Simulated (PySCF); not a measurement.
**Dy(Cp)2H: forces at shaken geometries**

Aim: move all atoms of relaxed Dy(Cp)2H at random and read energies and forces. The structure is generated, not taken from experiment.

Program: PySCF 2.14.0. Level of theory: TPSS, Dy lcecp-1-SVP with ECP55, C def2-SVP, H def2-SVP; scalar-relativistic core potentials, no spin–orbit coupling. These are calculated values, not measurements.

3 further runs of the same task are left out: 1 for a known fault of the program, 2 that didn't finish.

### 1 Where the work starts

22 atoms, charge 0, spin multiplicity 1.

Bond lengths: Dy1–C2 2.677 Å, Dy1–C3 2.677 Å, Dy1–C4 2.678 Å, Dy1–C5 2.678 Å, Dy1–C6 2.671 Å, Dy1–C12 2.677 Å, Dy1–C13 2.677 Å, Dy1–C14 2.678 Å, Dy1–C15 2.678 Å, Dy1–C16 2.671 Å, Dy1–H22 2.031 Å, C2–C3 1.424 Å, C2–C6 1.427 Å, C2–H7 1.092 Å, C3–C4 1.427 Å, C3–H8 1.094 Å, C4–C5 1.426 Å, C4–H9 1.093 Å and more. Angles: C2–Dy1–C3 30.8°, C2–Dy1–C4 51.1°, C2–Dy1–C5 51.2°, C2–Dy1–C6 31.0°, C2–Dy1–C12 167.3°, C2–Dy1–C13 151.3°, C2–Dy1–C14 139.2°, C2–Dy1–C15 141.4°, C2–Dy1–C16 156.5°, C2–Dy1–H22 83.7°, C3–Dy1–C4 30.9°, C3–Dy1–C5 51.0°, C3–Dy1–C6 51.0°, C3–Dy1–C12 151.3°, C3–Dy1–C13 170.4°, C3–Dy1–C14 139.5°, C3–Dy1–C15 120.8°, C3–Dy1–C16 125.7° and more.

Geometry (Å):

```
atom    x (Å)    y (Å)    z (Å)
 Dy1   0.0000   0.0000  -0.2547
  C2   2.6443  -0.2928  -0.5503
  C3   2.4645   1.0205  -0.0314
  C4   1.9769   0.9102   1.3053
  C5   1.8566  -0.4763   1.6151
  C6   2.2642  -1.2184   0.4675
  H7   3.0150  -0.5430  -1.5461
  H8   2.6833   1.9509  -0.5633
  H9   1.7743   1.7396   1.9885
 H10   1.5392  -0.8946   2.5737
 H11   2.3176  -2.3089   0.3946
 C12  -2.6443   0.2928  -0.5503
 C13  -2.4645  -1.0205  -0.0314
 C14  -1.9769  -0.9102   1.3053
 C15  -1.8566   0.4763   1.6151
 C16  -2.2642   1.2184   0.4675
 H17  -3.0150   0.5430  -1.5461
 H18  -2.6833  -1.9509  -0.5633
 H19  -1.7743  -1.7396   1.9885
 H20  -1.5392   0.8946   2.5737
 H21  -2.3176   2.3089   0.3946
 H22   0.0000   0.0000  -2.2862
```

Formal oxidation states: Dy +3. Ligands: Cp is cyclopentadienyl. Each metal's 9 4f electrons lie in its core potential, so multiplicities, spins and levels count the valence alone. An earlier session relaxed this geometry at TPSS, Dy lcecp-1-SVP with ECP55, C def2-SVP, H def2-SVP (singlet, point group C2).

Its energy there is -424.616127 Eh.

### 2 Atoms moved at random, σ = 0.03 Å

The input, run.py (the lines that set the calculation):

```python
mol = gto.M(atom='''
Dy    -0.01830     0.01080    -0.20772
C      2.64582    -0.29020    -0.57964
C      2.48917     0.99030    -0.01899
C      1.95319     0.90304     1.29640
C      1.82419    -0.45693     1.60903
C      2.24148    -1.24587     0.48727
H      3.02567    -0.51206    -1.54081
H      2.66248     1.99310    -0.52956
H      1.78194     1.71276     1.99154
H      1.58353    -0.89264     2.56005
H      2.32198    -2.34126     0.38037
C     -2.62513     0.29393    -0.54460
C     -2.47396    -1.05315     0.00788
C     -1.95454    -0.87382     1.30026
C     -1.82736     0.49575     1.62572
C     -2.28545     1.19750     0.43567
H     -3.01089     0.50553    -1.56131
H     -2.66598    -1.98222    -0.55306
H     -1.77112    -1.75028     1.92901
H     -1.50602     0.91958     2.58558
H     -2.32832     2.33414     0.39381
H     -0.06235     0.04198    -2.30056''',
    basis={'Dy': 'lcecp-1-SVP', 'C': 'def2-SVP', 'H': 'def2-SVP'},
    ecp={'Dy': 'lcecp-1-SVP'},
    charge=0, spin=0)
mf = dft.RKS(mol, xc='TPSS')
mf.grids.atom_grid = (50, 194)  # f atoms: unpruned, at least (60, 302)
mf = mf.density_fit()  # fitting sets: Dy AutoAux, C def2-universal-JKFIT, H def2-universal-JKFIT
mf.conv_tol = 1e-08; mf.max_cycle = 55
mf.kernel(dm0)  # dm0: the density of the relaxed state
```

On the command line:

```bash
> OMP_NUM_THREADS=4 python run.py
```

Standard output:

```text
init E= -424.589205525753
  HOMO = -0.202438272866196  LUMO = -0.0876390168920906  gap/eV = 3.12385
cycle= 1 E= -424.598412373771  delta_E= -0.00921  |g|= 0.0779  |ddm|= 0.446
  HOMO = -0.182344236468614  LUMO = -0.0706727478385301  gap/eV = 3.03874
cycle= 2 E= -424.594757217987  delta_E= 0.00366  |g|= 0.139  |ddm|= 0.357
  HOMO = -0.187029549295273  LUMO = -0.0729177623385203  gap/eV = 3.10514
cycle= 3 E= -424.600050184981  delta_E= -0.00529  |g|= 0.0265  |ddm|= 0.236
  HOMO = -0.187796889692947  LUMO = -0.0742408336879179  gap/eV = 3.09002
cycle= 4 E= -424.600220972921  delta_E= -0.000171  |g|= 0.0109  |ddm|= 0.0535
  HOMO = -0.188016032807159  LUMO = -0.0740238624804357  gap/eV = 3.10188
cycle= 5 E= -424.600253102436  delta_E= -3.21e-05  |g|= 0.00195  |ddm|= 0.0177
  HOMO = -0.187870370829819  LUMO = -0.0739495077384704  gap/eV = 3.09994
cycle= 6 E= -424.600254023686  delta_E= -9.21e-07  |g|= 0.000738  |ddm|= 0.00408
  HOMO = -0.187879048007497  LUMO = -0.0739781136552052  gap/eV = 3.09940
cycle= 7 E= -424.60025416203  delta_E= -1.38e-07  |g|= 0.000276  |ddm|= 0.00149
  HOMO = -0.187898540000669  LUMO = -0.0739892682620479  gap/eV = 3.09963
cycle= 8 E= -424.600254182272  delta_E= -2.02e-08  |g|= 7.79e-05  |ddm|= 0.000581
  HOMO = -0.187898509490394  LUMO = -0.0739846169596623  gap/eV = 3.09975
cycle= 9 E= -424.600254183745  delta_E= -1.47e-09  |g|= 2.78e-05  |ddm|= 0.000148
  HOMO = -0.187896872133701  LUMO = -0.0739855856797315  gap/eV = 3.09968
Extra cycle  E= -424.600254182884  delta_E= 8.61e-10  |g|= 6.09e-05  |ddm|= 0.000134
converged SCF energy = -424.600254182884
```

Wall time 24 s (4 threads of Arm Neoverse V2, shared host).

Result: E = -424.600254 Eh (+0.432 eV from the relaxed state), HOMO -5.11 eV, LUMO -2.01 eV, Mulliken charge on Dy1 +0.65 e, largest force component 2.628 eV/Å. 

```
atom      Fx      Fy  Fz (eV/Å)
 Dy1   0.275  -0.030     -0.910
  C2  -0.863  -0.918      2.628
  C3  -0.148   2.102     -0.759
  C4   0.350   0.155     -0.137
  C5   0.544  -1.479     -0.426
  C6   0.428   1.170     -1.432
  H7   0.411  -0.371     -1.187
  H8  -0.044  -1.256      0.405
  H9  -0.080   0.419      0.169
 H10  -0.376  -0.123      0.701
 H11  -0.140   0.316      0.273
 C12  -1.036  -2.003     -1.479
 C13   0.086   1.492     -1.311
 C14  -0.165  -1.573      0.910
 C15  -0.412   0.394     -0.785
 C16   0.804   2.610      2.102
 H17   0.209   0.021      0.526
 H18   0.057   0.191      0.343
 H19   0.186   0.207      0.389
 H20  -0.100  -0.018     -0.219
 H21  -0.006  -1.301     -0.197
 H22   0.022  -0.004      0.398
```

### 3 Atoms moved at random, σ = 0.06 Å

The input, run.py (the lines that set the calculation):

```python
mol = gto.M(atom='''
Dy    -0.06129    -0.01533    -0.24206
C      2.70335    -0.20519    -0.52623
C      2.37307     1.05345    -0.04703
C      1.96121     0.90943     1.32925
C      1.95733    -0.43204     1.64071
C      2.19618    -1.23087     0.39902
H      2.98715    -0.53397    -1.52085
H      2.66388     1.94154    -0.62992
H      1.80158     1.63869     1.94834
H      1.55376    -0.92291     2.57651
H      2.35794    -2.36632     0.48360
C     -2.62749     0.33690    -0.55135
C     -2.54628    -1.01990    -0.02843
C     -1.88447    -0.95849     1.37444
C     -1.87222     0.56754     1.53952
C     -2.26106     1.24453     0.36347
H     -3.08679     0.50927    -1.45730
H     -2.69987    -1.94152    -0.60581
H     -1.73186    -1.73509     2.11775
H     -1.52401     0.91413     2.51786
H     -2.33726     2.26979     0.36686
H      0.07717    -0.02362    -2.28199''',
    basis={'Dy': 'lcecp-1-SVP', 'C': 'def2-SVP', 'H': 'def2-SVP'},
    ecp={'Dy': 'lcecp-1-SVP'},
    charge=0, spin=0)
mf = dft.RKS(mol, xc='TPSS')
mf.grids.atom_grid = (50, 194)  # f atoms: unpruned, at least (60, 302)
mf = mf.density_fit()  # fitting sets: Dy AutoAux, C def2-universal-JKFIT, H def2-universal-JKFIT
mf.conv_tol = 1e-08; mf.max_cycle = 55
mf.kernel(dm0)  # dm0: the density of the relaxed state
```

On the command line:

```bash
> OMP_NUM_THREADS=4 python run.py
```

Standard output:

```text
init E= -424.479212530277
  HOMO = -0.207922219627548  LUMO = -0.0996980033787474  gap/eV = 2.94493
cycle= 1 E= -424.492630633849  delta_E= -0.0134  |g|= 0.394  |ddm|= 1.25
  HOMO = -0.174442508867187  LUMO = -0.0707337115052464  gap/eV = 2.82206
cycle= 2 E= -424.267220529873  delta_E= 0.225  |g|= 0.958  |ddm|=  2.1
  HOMO = -0.186870152356033  LUMO = -0.0734606963904856  gap/eV = 3.08603
cycle= 3 E= -424.535914207744  delta_E= -0.269  |g|= 0.0918  |ddm|= 1.55
  HOMO = -0.189409985643243  LUMO = -0.0774096485564865  gap/eV = 3.04768
cycle= 4 E= -424.537921932463  delta_E= -0.00201  |g|= 0.0343  |ddm|= 0.162
  HOMO = -0.190104063362821  LUMO = -0.0773842065589965  gap/eV = 3.06726
cycle= 5 E= -424.538201309187  delta_E= -0.000279  |g|= 0.013  |ddm|= 0.0484
  HOMO = -0.189656183403613  LUMO = -0.076827519584714  gap/eV = 3.07022
cycle= 6 E= -424.538245163994  delta_E= -4.39e-05  |g|= 0.00325  |ddm|= 0.0199
  HOMO = -0.189505779610103  LUMO = -0.076842274825988  gap/eV = 3.06573
cycle= 7 E= -424.538247821284  delta_E= -2.66e-06  |g|= 0.0013  |ddm|= 0.00622
  HOMO = -0.189561982499379  LUMO = -0.0768867558828329  gap/eV = 3.06605
cycle= 8 E= -424.538248286849  delta_E= -4.66e-07  |g|= 0.000276  |ddm|= 0.00205
  HOMO = -0.189577163670496  LUMO = -0.0768910256091576  gap/eV = 3.06635
cycle= 9 E= -424.538248305148  delta_E= -1.83e-08  |g|= 0.000101  |ddm|= 0.000453
  HOMO = -0.189579295523467  LUMO = -0.0768866458618765  gap/eV = 3.06652
cycle= 10 E= -424.538248307766  delta_E= -2.62e-09  |g|= 3.47e-05  |ddm|= 0.000206
  HOMO = -0.189572905481196  LUMO = -0.0768882076806308  gap/eV = 3.06631
Extra cycle  E= -424.538248306151  delta_E= 1.62e-09  |g|= 8.13e-05  |ddm|= 0.000211
converged SCF energy = -424.538248306151
```

Wall time 26 s (4 threads of Arm Neoverse V2, shared host).

It gives: E = -424.538248 Eh (+2.119 eV from the relaxed state), HOMO -5.16 eV, LUMO -2.09 eV, Mulliken charge on Dy1 +0.67 e, largest force component 4.685 eV/Å. 

```
atom      Fx      Fy  Fz (eV/Å)
 Dy1   1.527  -0.198     -0.338
  C2  -1.624  -3.164     -0.392
  C3   0.999   0.767      0.034
  C4   1.119  -2.931     -4.073
  C5  -1.635  -3.212     -0.396
  C6   1.370   0.919      2.133
  H7   0.337   0.516     -0.454
  H8  -0.363   0.140      0.477
  H9  -1.084   4.685      3.925
 H10   0.589   0.708     -0.675
 H11  -0.156   1.635     -0.644
 C12  -0.938  -4.551     -0.421
 C13   2.078   0.447      2.287
 C14  -2.640   4.037     -3.895
 C15   0.928  -3.559      1.698
 C16   0.960  -0.392      3.654
 H17  -0.888   0.598     -2.429
 H18  -0.195   0.160      0.009
 H19   0.080  -0.089      0.093
 H20  -0.068   0.734     -0.201
 H21  -0.188   2.746     -0.453
 H22  -0.209   0.005      0.061
```

### 4 Atoms moved at random, σ = 0.15 Å

The input, run.py (the lines that set the calculation):

```python
mol = gto.M(atom='''
Dy    -0.16581    -0.27818    -0.18494
C      2.49350     0.03475    -0.20288
C      2.33307     1.01891    -0.16066
C      2.00207     1.07844     1.38567
C      1.90159    -0.36181     1.76452
C      2.37756    -1.37292     0.31541
H      3.23469    -0.65654    -1.45548
H      2.41575     1.73165    -0.48802
H      1.53881     1.81842     1.94491
H      1.55411    -0.89350     2.31759
H      2.09967    -2.21629     0.30578
C     -2.39745     0.48193    -0.82688
C     -2.31566    -0.74872    -0.05454
C     -1.97965    -0.93240     1.19787
C     -1.81471     0.47041     1.66319
C     -2.18820     1.04770     0.48726
H     -3.00274     0.52853    -1.30296
H     -2.88596    -2.05942    -0.44417
H     -1.61600    -1.77616     2.17784
H     -1.41751     0.99822     2.57656
H     -2.13397     2.26176     0.09344
H     -0.03314    -0.17478    -2.34314''',
    basis={'Dy': 'lcecp-1-SVP', 'C': 'def2-SVP', 'H': 'def2-SVP'},
    ecp={'Dy': 'lcecp-1-SVP'},
    charge=0, spin=0)
mf = dft.RKS(mol, xc='TPSS')
mf.grids.atom_grid = (50, 194)  # f atoms: unpruned, at least (60, 302)
mf = mf.density_fit()  # fitting sets: Dy AutoAux, C def2-universal-JKFIT, H def2-universal-JKFIT
mf.conv_tol = 1e-08; mf.max_cycle = 55
mf.kernel(dm0)  # dm0: the density of the relaxed state
```

On the command line:

```bash
> OMP_NUM_THREADS=4 python run.py
```

Standard output:

```text
init E= -423.079186326471
  HOMO = -0.455670350396023  LUMO = -0.402814736276961  gap/eV = 1.43827
cycle= 1 E= -422.81749115691  delta_E= 0.262  |g|= 1.45  |ddm|= 7.68
  HOMO = -0.00951766926066416  LUMO = -0.00451165035834525  gap/eV = 0.13622
cycle= 2 E= -419.382289998115  delta_E= 3.44  |g|= 3.32  |ddm|= 12.3
  HOMO = -0.179675587426322  LUMO = -0.0723098275896561  gap/eV = 2.92157
cycle= 3 E= -423.072449942524  delta_E= -3.69  |g|= 1.04  |ddm|= 11.4
  HOMO = -0.181217362880277  LUMO = -0.101659234339738  gap/eV = 2.16489
cycle= 4 E= -423.338227818949  delta_E= -0.266  |g|= 0.593  |ddm|= 2.39
  HOMO = -0.152517566157202  LUMO = -0.111100314183251  gap/eV = 1.12702
cycle= 5 E= -423.412795821855  delta_E= -0.0746  |g|= 0.291  |ddm|= 1.13
  HOMO = -0.16619658957849  LUMO = -0.0962592864542042  gap/eV = 1.90309
cycle= 6 E= -423.441988726568  delta_E= -0.0292  |g|= 0.0977  |ddm|= 0.722
  HOMO = -0.166368509916571  LUMO = -0.0984747724422661  gap/eV = 1.84748
cycle= 7 E= -423.44377261804  delta_E= -0.00178  |g|= 0.0576  |ddm|= 0.197
  HOMO = -0.16653590998598  LUMO = -0.0995458182454225  gap/eV = 1.82289
cycle= 8 E= -423.444696398127  delta_E= -0.000924  |g|= 0.0191  |ddm|= 0.0946
  HOMO = -0.166573436995092  LUMO = -0.099241571514165  gap/eV = 1.83219
cycle= 9 E= -423.444787254814  delta_E= -9.09e-05  |g|= 0.00751  |ddm|= 0.0334
  HOMO = -0.166303914584947  LUMO = -0.099259709929818  gap/eV = 1.82437
cycle= 10 E= -423.444802657691  delta_E= -1.54e-05  |g|= 0.00178  |ddm|= 0.0149
  HOMO = -0.16639199081823  LUMO = -0.0993462599552828  gap/eV = 1.82441
cycle= 11 E= -423.444803482932  delta_E= -8.25e-07  |g|= 0.000507  |ddm|= 0.00435
  HOMO = -0.166381906661119  LUMO = -0.0993570018874745  gap/eV = 1.82384
cycle= 12 E= -423.444803513673  delta_E= -3.07e-08  |g|= 0.000408  |ddm|= 0.00138
  HOMO = -0.166379114555621  LUMO = -0.0993451559372485  gap/eV = 1.82409
cycle= 13 E= -423.444803559002  delta_E= -4.53e-08  |g|= 9.91e-05  |ddm|= 0.000653
  HOMO = -0.166378335420006  LUMO = -0.0993447297068588  gap/eV = 1.82408
cycle= 14 E= -423.444803561694  delta_E= -2.69e-09  |g|= 3.21e-05  |ddm|= 0.000237
  HOMO = -0.16638005454621  LUMO = -0.0993457849943464  gap/eV = 1.82410
Extra cycle  E= -423.444803560659  delta_E= 1.03e-09  |g|= 6.82e-05  |ddm|= 0.000155
converged SCF energy = -423.444803560659
```

Run time: 31 s. Hardware: 4 threads of Arm Neoverse V2, shared host.

Read off: E = -423.444804 Eh (+31.873 eV from the relaxed state), HOMO -4.53 eV, LUMO -2.70 eV, Mulliken charge on Dy1 +0.62 e, largest force component 60.462 eV/Å. 

```
atom       Fx       Fy  Fz (eV/Å)
 Dy1    6.417    0.715     -1.767
  C2   11.923  -60.462    -11.612
  C3  -11.113   28.976     17.203
  C4   -1.128   -6.239      0.376
  C5    7.594   11.491    -15.265
  C6    1.771   21.470      5.438
  H7   -1.207    1.992      1.079
  H8    3.098   24.068    -11.816
  H9   -0.763    2.114      1.289
 H10   -7.512  -10.776     13.990
 H11   -3.365  -12.862     -1.033
 C12   22.963   -6.276     24.144
 C13   -6.973   -9.882     -6.867
 C14    2.083   -0.334      9.455
 C15    0.442   -0.578      0.094
 C16   -0.138   11.332     -3.838
 H17  -23.507    2.924    -19.975
 H18    1.813    3.332      0.184
 H19   -1.565    1.656     -3.882
 H20   -0.523   -0.763     -0.817
 H21    0.013   -2.069      2.690
 H22   -0.323    0.170      0.930
```

### 5 The displacements side by side

| σ (Å) | energy rise (eV) | harmonic estimate −½ F·u (eV) | largest force component (eV/Å) |
| --- | --- | --- | --- |
| 0.03 | 0.432 | 0.430 | 2.63 |
| 0.06 | 2.119 | 2.138 | 4.68 |
| 0.15 | 31.873 | 30.627 | 60.46 |

Every displacement raises the energy. For a harmonic well the rise equals −½ F·u; the two differ by at most 4 % here (a move with σ = 0.15 Å), from anharmonicity, the grid and the small forces left at the relaxed point. These are double-zeta-type bases without diffuse functions. Spin–orbit coupling is left out.
